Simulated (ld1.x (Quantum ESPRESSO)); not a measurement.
# Ga, PAW: a sweep of the rcutus of the f waves

Aim: generate and test one potential in full, then change the rcutus of the f waves and see what happens to hardness, ghosts and transferability.

Method: ld1.x (Quantum ESPRESSO) 7.5, LDA (PZ), scalar-relativistic.

### Step 1. Starting point

The settings as typed:

* element: gallium (Ga, Z = 31)
* type: PAW
* frozen core: [Ar]
* valence charge: 13
* reference configuration: 3d10 4s2 4p0.75 (charge +0.25)
* partial waves: 4s (bound): rcut 1.40, rcutus 1.70 bohr; 4s channel at 0.1 Ry: rcut 1.40, rcutus 1.70 bohr; 4p (bound): rcut 1.70, rcutus 2.00 bohr; 4p channel at 0.1 Ry: rcut 1.70, rcutus 2.00 bohr; 3d (bound): rcut 1.05, rcutus 1.40 bohr; 3d channel at 1.1 Ry: rcut 1.05, rcutus 1.40 bohr; 4f channel at -0.15 Ry: rcut 1.40, rcutus 1.65 bohr; 4f channel at 0.9 Ry: rcut 1.40, rcutus 1.65 bohr
* local potential: all-electron potential smoothed inside 1.10 bohr (lloc = -1)
* core correction: Bessel-smoothed model core inside 1.15 bohr
* augmentation charge: PSQ, inside the norm-conserving radii

An earlier all-electron run gives the scale for the radii.

All-electron outer shells of the reference configuration (LDA (PZ), scalar-relativistic, ld1.x):

```csv
shell,level (eV),outermost node (bohr),outermost maximum (bohr)
3s,-149.28,0.27,0.56
3p,-100.51,0.24,0.56
3d,-21.25,–,0.53
4s,-10.88,0.81,1.87
4p,-4.22,0.87,2.47
```

### Step 2. The first potential

Contents of Ga.in:

```
 &input
   title='Ga', zed=31., rel=1, dft='PZ', iswitch=3,
   config='[Ar] 3d10 4s2 4p0.75 4f-2',
   nld=4, rlderiv=2.20, eminld=-4.0, emaxld=5.0, deld=0.02
 /
 &inputp
   pseudotype=3, lpaw=.true., tm=.true., lloc=-1, rcloc=1.10,
   nlcc=.true., new_core_ps=.true., rcore=1.15,
   which_augfun='PSQ', rmatch_augfun_nc=.true.,
   file_pseudopw='Ga.UPF', file_wfcaegen='ae.wfc', file_wfcncgen='nc.wfc', file_beta='beta', file_chi='chi', file_wfcusgen='us.wfc'
 /
8
4S  1  0   2.00   0.00  1.40  1.70  0.0
4S  1  0   0.00   0.10  1.40  1.70  0.0
4P  2  1   0.75   0.00  1.70  2.00  0.0
4P  2  1   0.00   0.10  1.70  2.00  0.0
3D  3  2  10.00   0.00  1.05  1.40  0.0
3D  3  2   0.00   1.10  1.05  1.40  0.0
4F  4  3  -2.00  -0.15  1.40  1.65  0.0
4F  4  3  -2.00   0.90  1.40  1.65  0.0
 &test
   configts(1)='3d10 4s2 4p0.75'
 /
```

Launch:

```sh
$ ld1.x < Ga.in > Ga.out
```

Output in Ga.out (without the banner and most projector matrices):

```text
     Program LD1 v.7.5
     --------------------------- All-electron run ----------------------------

     Ga
     scalar relativistic calculation

     atomic number is 31.00
     dft =PZ   lsd =0 sic =0 latt =0  beta=0.20 tr2=1.0E-14
     Exchange-correlation= PZ
                           (   1   1   0   0   0   0   0)
     mesh =1205 r(mesh) = 101.09016 a.u. xmin = -7.00 dx = 0.01250
     1 Ry =  13.60569312 eV, c = 137.03599908

     n l     nl                  e(Ry)          e(Ha)          e(eV)
     1 0     1S 1( 2.00)      -750.6090      -375.3045    -10212.5553
     2 0     2S 1( 2.00)       -92.7491       -46.3746     -1261.9160
     2 1     2P 1( 6.00)       -80.8535       -40.4267     -1100.0674
     3 0     3S 1( 2.00)       -10.9722        -5.4861      -149.2840
     3 1     3P 1( 6.00)        -7.3872        -3.6936      -100.5084
     3 2     3D 1(10.00)        -1.5621        -0.7811       -21.2536
     4 0     4S 1( 2.00)        -0.7993        -0.3996       -10.8747
     4 1     4P 1( 0.75)        -0.3103        -0.1551        -4.2217

     final scf error:  6.4E-15 reached in  27 iterations

     Etot =   -3882.172696 Ry,   -1941.086348 Ha,  -52819.650347 eV

     Ekin =    3946.666856 Ry,    1973.333428 Ha,   53697.138102 eV
     Encl =   -9357.423156 Ry,   -4678.711578 Ha, -127314.227877 eV
     Eh   =    1673.703051 Ry,     836.851525 Ha,   22771.890085 eV
     Exc  =    -145.119447 Ry,     -72.559723 Ha,   -1974.450656 eV

     normalization and overlap integrals

     s(1S/1S) =  1.000000  <r> =   0.0487  <r2> =    0.0032  r(max) =   0.0319
     s(2S/2S) =  1.000000  <r> =   0.2182  <r2> =    0.0562  r(max) =   0.1833
     s(2P/2P) =  1.000000  <r> =   0.1909  <r2> =    0.0447  r(max) =   0.1464
     s(3S/3S) =  1.000000  <r> =   0.6531  <r2> =    0.4929  r(max) =   0.5647
     s(3P/3P) =  1.000000  <r> =   0.6800  <r2> =    0.5460  r(max) =   0.5647
     s(3D/3D) =  1.000000  <r> =   0.8107  <r2> =    0.8629  r(max) =   0.5305
     s(4S/4S) =  1.000000  <r> =   2.3011  <r2> =    6.1438  r(max) =   1.8748
     s(4P/4P) =  1.000000  <r> =   3.1923  <r2> =   12.1288  r(max) =   2.4683

     ------------------------ End of All-electron run ------------------------

     --------------------- Generating PAW atomic setup --------------------

      Generating local potential from pseudized AE potential:
      Matching radius rcloc =   1.1000

      Local pseudo, rcloc= 1.095 Estimated cut-off energy=    20.50 Ry

      Computing core charge for nlcc:

       r > 1.15 : true rho core
      Core charge pseudized with two Bessel functions
      Integrated core pseudo-charge :   6.92
      Wfc-us  4S rcutus= 1.718  Estimated cut-off energy=    14.62 Ry
      Wfc-us  4S rcutus= 1.718  Estimated cut-off energy=    15.86 Ry
      Wfc-us  4P rcutus= 1.996  Estimated cut-off energy=    18.19 Ry
      Wfc-us  4P rcutus= 1.996  Estimated cut-off energy=    18.75 Ry
      Wfc-us  3D rcutus= 1.406  Estimated cut-off energy=    59.68 Ry
      Wfc-us  3D rcutus= 1.406  Estimated cut-off energy=   107.66 Ry
      Wfc-us  4F rcutus= 1.634  Estimated cut-off energy=    51.85 Ry
      Wfc-us  4F rcutus= 1.634  Estimated cut-off energy=    52.58 Ry

     Required augmentation: PSQ   radius:    2.000000

     Q pseudized with Bessel functions
     Expected ecutrho=     446.1231 due to l1=  2   l2=  3

     Estimated PAW energy = -272.037624 Ryd

     The PAW screened D coefficients
     1.05657     1.10732     0.00000     0.00000     0.00000     0.00000
     0.00000     0.00000
     1.10732     1.16113     0.00000     0.00000     0.00000     0.00000
     0.00000     0.00000
     0.00000     0.00000     0.31243     0.38372     0.00000     0.00000
     0.00000     0.00000
     0.00000     0.00000     0.38372     0.47144     0.00000     0.00000
     0.00000     0.00000
     0.00000     0.00000     0.00000     0.00000    -2.35456    -1.56861
     0.00000     0.00000
     0.00000     0.00000     0.00000     0.00000    -1.56861    -6.59775
     0.00000     0.00000
     0.00000     0.00000     0.00000     0.00000     0.00000     0.00000
    -0.00877    -0.01120
     0.00000     0.00000     0.00000     0.00000     0.00000     0.00000
    -0.01120    -0.01295

     The PAW descreened D coefficients (US)
     1.16330     1.14712     0.00000     0.00000     0.00000     0.00000
     0.00000     0.00000
     1.14712     1.13012     0.00000     0.00000     0.00000     0.00000
     0.00000     0.00000
     0.00000     0.00000     0.36938     0.42650     0.00000     0.00000
     0.00000     0.00000
     0.00000     0.00000     0.42650     0.49152     0.00000     0.00000
     0.00000     0.00000
     0.00000     0.00000     0.00000     0.00000     8.51600     3.18051
     0.00000     0.00000
     0.00000     0.00000     0.00000     0.00000     3.18051    -7.07329
     0.00000     0.00000
     0.00000     0.00000     0.00000     0.00000     0.00000     0.00000
     0.05903     0.06298
     0.00000     0.00000     0.00000     0.00000     0.00000     0.00000
     0.06298     0.06834

     ------------------- End of pseudopotential generation -------------------

     [... the all-electron block is printed once more ...]


     Computing logarithmic derivative in   2.19193
     Computing logarithmic derivative in   2.19193
     Computing the partial wave expansion
     R is outside the sphere for l=    0 j= 0.00
     R is outside the sphere for l=    0 j= 0.00
     R is outside the sphere for l=    1 j= 0.00
     R is outside the sphere for l=    1 j= 0.00
     R is outside the sphere for l=    2 j= 0.00
     R is outside the sphere for l=    2 j= 0.00
     R is outside the sphere for l=    3 j= 0.00
     R is outside the sphere for l=    3 j= 0.00

     ---------------------- Testing the pseudopotential ----------------------

     Ga
     scalar relativistic calculation

     atomic number is 31.00   valence charge is 13.00
     dft = SLA  PZ   NOGX NOGC   lsd =0 sic =0 latt =0  beta=0.20 tr2=1.0E-14
     mesh =1205 r(mesh) = 101.09016 xmin = -7.00 dx = 0.01250

     n l     nl             e AE (Ry)        e PS (Ry)    De AE-PS (Ry)
     3 2     3D   1(10.00)       -1.56211       -1.56212        0.00001
     1 0     4S   1( 2.00)       -0.79927       -0.79928        0.00000
     2 1     4P   1( 0.75)       -0.31029       -0.31029        0.00000

     eps = 1.5E-16  iter =  4

     Etot =   -3882.172696 Ry,   -1941.086348 Ha,  -52819.650347 eV
     Etotps =  -272.037655 Ry,    -136.018827 Ha,   -3701.260846 eV

     Ekin =     269.259875 Ry,     134.629937 Ha,    3663.467228 eV
     Encl =    -540.106499 Ry,    -270.053249 Ha,   -7348.523273 eV
     Ehrt =     143.928399 Ry,      71.964200 Ha,    1958.245630 eV
     Ecxc =    -145.119430 Ry,     -72.559715 Ha,   -1974.450431 eV
     (Ecc =     -12.887685 Ry,      -6.443843 Ha,    -175.345893 eV)

     ---------------------- End of pseudopotential test ----------------------
```

Run time: 3.6 s. Hardware: 1 thread, shared host. This counts the later configuration tests of the new file too.

All-electron and pseudo partial waves u(r) = r·R(r), from the program's wave files:

```tsv
r (bohr)	3d AE	3d PS	4s AE	4s PS
0.100	0.1438	0.0035	0.1348	0.0291
0.200	0.5092	0.0268	0.1397	0.0594
0.300	0.8328	0.0837	-0.1002	0.0922
0.400	1.0223	0.1776	-0.2770	0.1282
0.500	1.0918	0.3003	-0.3219	0.1682
0.600	1.0812	0.4346	-0.2643	0.2124
0.700	1.0257	0.5587	-0.1488	0.2606
0.800	0.9487	0.6526	-0.0099	0.3123
0.900	0.8641	0.7035	0.1309	0.3666
1.000	0.7793	0.7089	0.2615	0.4221
1.100	0.6985	0.6762	0.3761	0.4773
1.200	0.6234	0.6196	0.4725	0.5306
1.300	0.5548	0.5548	0.5507	0.5800
1.400	0.4929	0.4929	0.6117	0.6240
1.500	0.4373	0.4373	0.6574	0.6611
1.600	0.3876	0.3876	0.6893	0.6899
1.700	0.3434	0.3434	0.7096	0.7096
1.800	0.3041	0.3041	0.7198	0.7198
1.900	0.2692	0.2692	0.7218	0.7218
2.000	0.2383	0.2383	0.7167	0.7167
2.100	0.2109	0.2109	0.7060	0.7060
2.200	0.1867	0.1867	0.6908	0.6908
2.300	0.1652	0.1652	0.6720	0.6720
2.400	0.1462	0.1462	0.6505	0.6505
2.500	0.1294	0.1294	0.6269	0.6269
2.600	0.1145	0.1145	0.6019	0.6019
```

### Step 3. Configuration tests

Contents of Ga.test.in:

```
 &input
   title='Ga', zed=31., rel=1, dft='PZ', iswitch=2,
   config='[Ar] 3d10 4s2 4p0.75 4f-2'
 /
 &test
   file_pseudo='Ga.UPF', nconf=10,
   configts(1)='3d10 4s2 4p0.75',
   configts(2)='3d10 4s2 4p1',
   configts(3)='3d10 4s2 4p0',
   configts(4)='3d10 4s1 4p0',
   configts(5)='3d9 4s2 4p1',
   configts(6)='3d10 4s1 4p1',
   configts(7)='3d10 4s0 4p0',
   configts(8)='3d10 4s1 4p2',
   configts(9)='3d10 4s2 4p0.75', lsdts(9)=1,
   configts(10)='3d10 4s2 4p1', lsdts(10)=1
 /
```

Launch:

```sh
$ ld1.x < Ga.test.in > Ga.test.out
```

Ga.test.out, the pseudopotential blocks, each with the warnings that came before it:

```text
     ---------------------- Testing the pseudopotential ----------------------

     Ga
     scalar relativistic calculation

     atomic number is 31.00   valence charge is 13.00
     dft =SLA  PZ   NOGX NOGC   lsd =0 sic =0 latt =0  beta=0.20 tr2=1.0E-14
     mesh =1205 r(mesh) = 101.09016 xmin = -7.00 dx = 0.01250

     n l     nl             e AE (Ry)        e PS (Ry)    De AE-PS (Ry)
     3 2     3D   1(10.00)       -1.56211       -1.56212        0.00001
     1 0     4S   1( 2.00)       -0.79927       -0.79928        0.00000
     2 1     4P   1( 0.75)       -0.31029       -0.31029        0.00000

     eps = 1.5E-16  iter =  4

     Etot =   -3882.172696 Ry,   -1941.086348 Ha,  -52819.650347 eV
     Etotps =  -272.037655 Ry,    -136.018827 Ha,   -3701.260846 eV

     Ekin =     269.259875 Ry,     134.629937 Ha,    3663.467228 eV
     Encl =    -540.106499 Ry,    -270.053249 Ha,   -7348.523273 eV
     Ehrt =     143.928399 Ry,      71.964200 Ha,    1958.245630 eV
     Ecxc =    -145.119430 Ry,     -72.559715 Ha,   -1974.450431 eV
     (Ecc =     -12.887685 Ry,      -6.443843 Ha,    -175.345893 eV)

     ---------------------- End of pseudopotential test ----------------------

     ---------------------- Testing the pseudopotential ----------------------

     Ga
     [...]
     n l     nl             e AE (Ry)        e PS (Ry)    De AE-PS (Ry)
     3 2     3D   1(10.00)       -1.42594       -1.42601        0.00008
     1 0     4S   1( 2.00)       -0.67431       -0.67431        0.00000
     2 1     4P   1( 1.00)       -0.20125       -0.20125       -0.00000

     eps = 4.2E-15  iter =  7

     Etot =   -3882.236433 Ry,   -1941.118217 Ha,  -52820.517539 eV
     Etotps =  -272.101398 Ry,    -136.050699 Ha,   -3702.128114 eV
     dEtot_ae =      -0.063737 Ry
     dEtot_ps =      -0.063743 Ry,   Delta E=       0.000006 Ry

     [...]
     ---------------------- End of pseudopotential test ----------------------

     ---------------------- Testing the pseudopotential ----------------------

     Ga
     [...]
     n l     nl             e AE (Ry)        e PS (Ry)    De AE-PS (Ry)
     3 2     3D   1(10.00)       -2.03975       -2.03953       -0.00022
     1 0     4S   1( 2.00)       -1.22440       -1.22443        0.00003
     2 1     4P   1( 0.00)       -0.68392       -0.68393        0.00001

     eps = 2.6E-16  iter =  8

     Etot =   -3881.803644 Ry,   -1940.901822 Ha,  -52814.629149 eV
     Etotps =  -271.668552 Ry,    -135.834276 Ha,   -3696.238944 eV
     dEtot_ae =       0.369051 Ry
     dEtot_ps =       0.369103 Ry,   Delta E=      -0.000052 Ry

     [...]
     ---------------------- End of pseudopotential test ----------------------

     ---------------------- Testing the pseudopotential ----------------------

     Ga
     [...]
     n l     nl             e AE (Ry)        e PS (Ry)    De AE-PS (Ry)
     3 2     3D   1(10.00)       -2.92056       -2.92037       -0.00019
     1 0     4S   1( 1.00)       -1.94604       -1.94632        0.00028
     2 1     4P   1( 0.00)       -1.32582       -1.32599        0.00017

     eps = 6.4E-16  iter =  9

     Etot =   -3880.223214 Ry,   -1940.111607 Ha,  -52793.126303 eV
     Etotps =  -270.087818 Ry,    -135.043909 Ha,   -3674.731975 eV
     dEtot_ae =       1.949481 Ry
     dEtot_ps =       1.949836 Ry,   Delta E=      -0.000355 Ry

     [...]
     ---------------------- End of pseudopotential test ----------------------

     Warning: n=3, l=2 expected 0 nodes, found 1
     ---------------------- Testing the pseudopotential ----------------------

     Ga
     [...]
     n l     nl             e AE (Ry)        e PS (Ry)    De AE-PS (Ry)
     3 2     3D   1( 9.00)       -2.73430       -2.77033        0.03603  !
     1 0     4S   1( 2.00)       -1.44035       -1.44148        0.00113
     2 1     4P   1( 1.00)       -0.83309       -0.83393        0.00085

     eps = 5.4E-15  iter = 14

     Etot =   -3880.180956 Ry,   -1940.090478 Ha,  -52792.551342 eV
     Etotps =  -270.029796 Ry,    -135.014898 Ha,   -3673.942541 eV
     dEtot_ae =       1.991740 Ry
     dEtot_ps =       2.007858 Ry,   Delta E=      -0.016118 Ry

     [...]
     ---------------------- End of pseudopotential test ----------------------

     ---------------------- Testing the pseudopotential ----------------------

     Ga
     [...]
     n l     nl             e AE (Ry)        e PS (Ry)    De AE-PS (Ry)
     3 2     3D   1(10.00)       -2.17235       -2.17217       -0.00018
     1 0     4S   1( 1.00)       -1.30483       -1.30495        0.00011
     2 1     4P   1( 1.00)       -0.74971       -0.74975        0.00004

     eps = 3.1E-15  iter =  7

     Etot =   -3881.256099 Ry,   -1940.628050 Ha,  -52807.179421 eV
     Etotps =  -271.120922 Ry,    -135.560461 Ha,   -3688.788059 eV
     dEtot_ae =       0.916596 Ry
     dEtot_ps =       0.916733 Ry,   Delta E=      -0.000137 Ry

     [...]
     ---------------------- End of pseudopotential test ----------------------

     ---------------------- Testing the pseudopotential ----------------------

     Ga
     [...]
     n l     nl             e AE (Ry)        e PS (Ry)    De AE-PS (Ry)
     3 2     3D   1(10.00)       -3.88394       -3.88476        0.00081
     1 0     4S   1( 0.00)       -2.69787       -2.69893        0.00106
     2 1     4P   1( 0.00)       -1.99720       -1.99802        0.00082

     eps = 2.7E-16  iter =  7

     Etot =   -3877.900648 Ry,   -1938.950324 Ha,  -52761.526175 eV
     Etotps =  -267.764433 Ry,    -133.882217 Ha,   -3643.120707 eV
     dEtot_ae =       4.272048 Ry
     dEtot_ps =       4.273221 Ry,   Delta E=      -0.001174 Ry

     [...]
     ---------------------- End of pseudopotential test ----------------------

     ---------------------- Testing the pseudopotential ----------------------

     Ga
     [...]
     n l     nl             e AE (Ry)        e PS (Ry)    De AE-PS (Ry)
     3 2     3D   1(10.00)       -1.56301       -1.56302        0.00001
     1 0     4S   1( 1.00)       -0.75559       -0.75564        0.00005
     2 1     4P   1( 2.00)       -0.25722       -0.25723        0.00001

     eps = 1.8E-16  iter =  9

     Etot =   -3881.750424 Ry,   -1940.875212 Ha,  -52813.905050 eV
     Etotps =  -271.615323 Ry,    -135.807661 Ha,   -3695.514731 eV
     dEtot_ae =       0.422272 Ry
     dEtot_ps =       0.422332 Ry,   Delta E=      -0.000060 Ry

     [...]
     ---------------------- End of pseudopotential test ----------------------

     ---------------------- Testing the pseudopotential ----------------------

     Ga
     [...]
     n l     nl             e AE (Ry)        e PS (Ry)    De AE-PS (Ry)
     3 2     3D   1( 5.00)       -1.56175       -1.56177        0.00003
     1 0     4S   1( 1.00)       -0.81273       -0.81273       -0.00001
     2 1     4P   1( 0.75)       -0.32418       -0.32418       -0.00000
     3 2     3D   2( 5.00)       -1.55780       -1.55780       -0.00000
     1 0     4S   2( 1.00)       -0.78070       -0.78072        0.00002
     2 1     4P   2( 0.00)       -0.29099       -0.29100        0.00001

     eps = 8.9E-15  iter =  8

     Etot =   -3882.178837 Ry,   -1941.089419 Ha,  -52819.733910 eV
     Etotps =  -272.043789 Ry,    -136.021895 Ha,   -3701.344315 eV
     dEtot_ae =      -0.006142 Ry
     dEtot_ps =      -0.006135 Ry,   Delta E=      -0.000007 Ry

     [...]
     ---------------------- End of pseudopotential test ----------------------

     ---------------------- Testing the pseudopotential ----------------------

     Ga
     [...]
     n l     nl             e AE (Ry)        e PS (Ry)    De AE-PS (Ry)
     3 2     3D   1( 5.00)       -1.42382       -1.42392        0.00010
     1 0     4S   1( 1.00)       -0.68927       -0.68926       -0.00001
     2 1     4P   1( 1.00)       -0.21672       -0.21672       -0.00000
     3 2     3D   2( 5.00)       -1.41908       -1.41914        0.00006
     1 0     4S   2( 1.00)       -0.65009       -0.65011        0.00002
     2 1     4P   2( 0.00)       -0.17653       -0.17654        0.00001

     eps = 3.8E-15  iter =  9

     Etot =   -3882.246271 Ry,   -1941.123136 Ha,  -52820.651397 eV
     Etotps =  -272.111233 Ry,    -136.055616 Ha,   -3702.261928 eV
     dEtot_ae =      -0.073576 Ry
     dEtot_ps =      -0.073578 Ry,   Delta E=       0.000002 Ry

     [...]
     ---------------------- End of pseudopotential test ----------------------
```

Excitation and ionisation energies from 3d10 4s2 4p0.75, with the error of the potential. Spin-polarised rows fill open shells by Hund's rule and count from the unpolarised reference. A star marks tests that logged a warning. The frozen-core shift comes from a second all-electron run, not shown, with the core orbitals held at their reference shape; it is that run's ΔE less the relaxed one.

```csv
valence configuration,charge,ΔE all-electron (eV),error AE − PS (meV),frozen-core shift (meV)
3d10 4s2 4p1,0,-0.867,+0.1,-0.1
3d10 4s2 4p0,+1,5.021,-0.7,+0.6
3d10 4s1 4p0,+2,26.524,-4.8,+4.1
3d9 4s2 4p1 *,+1,27.099,-219,+199
3d10 4s1 4p1,+1,12.471,-1.9,+1.5
3d10 4s0 4p0,+3,58.124,-16,+14
3d10 4s1 4p2,0,5.745,-0.8,+0.6
3d10 4s2 4p0.75 (spin-polarised),+0.25,-0.084,-0.1,+0.1
3d10 4s2 4p1 (spin-polarised),0,-1.001,0.0,-0.1
```

### Step 4. Scattering by logarithmic derivatives

Taken from the files of the generation run. The phase is arctan(r·u′/u) with u = r·R, unwrapped, with energies in Ry. A pole is an energy at which the radial function vanishes at the test radius. The pseudo phase is shifted by a multiple of π to meet the all-electron one at the reference energy. Levels narrower than the energy grid can be missing from the poles. Left out: f, where the overlap operator is not positive , so their phases aren't trusted. The last column is the largest difference on the grid between −1 and +1 Ry.

```tsv
channel	radius (bohr)	reference (Ry)	poles AE	poles PS	window around the reference with phases within 0.05 rad (Ry)	largest difference near zero (rad)
s	2.19	-0.80	1.53	1.53	the whole range	0.000
p	2.19	-0.31	2.88	2.83	below 4.4	0.000
d	2.19	-1.56	-1.46	-1.46	the whole range	0.000
```

Phases (rad) along the scan:

```tsv
E (Ry)	p AE	p PS	d AE	d PS
-4.00	1.314	1.313	1.341	1.341
-3.52	1.292	1.292	1.325	1.325
-3.04	1.264	1.264	1.302	1.302
-2.56	1.227	1.227	1.268	1.268
-2.08	1.174	1.174	1.190	1.190
-1.60	1.094	1.093	-0.814	-0.815
-1.12	0.956	0.956	-1.793	-1.793
-0.64	0.679	0.679	-1.883	-1.883
-0.16	0.069	0.069	-1.961	-1.961
0.32	-0.715	-0.715	-2.063	-2.063
0.80	-1.133	-1.133	-2.231	-2.231
1.28	-1.328	-1.328	-2.561	-2.561
1.76	-1.435	-1.437	-3.211	-3.212
2.24	-1.505	-1.507	-3.899	-3.901
2.72	-1.556	-1.560	-4.261	-4.263
3.20	-1.597	-1.605	-4.440	-4.442
3.68	-1.633	-1.648	-4.544	-4.547
4.16	-1.668	-1.701	-4.612	-4.616
4.64	-1.704	-1.792	-4.663	-4.667
```

### Step 5. Plane-wave convergence, by spherical Bessel functions

This step uses the generator's waves and projectors in a separate script. Basis: spherical Bessel functions vanishing at 20 bohr, q² up to the cutoff; potential fixed at the reference.

No cutoffs are read. The overlap operator is not positive in f (lowest eigenvalue -3.427), so the test is not defined there. Ghost test: ghost state, bound below the all-electron valence or empty levels of the same l: s at -59.0 eV (f not tested).

[end of part 1 of 2]
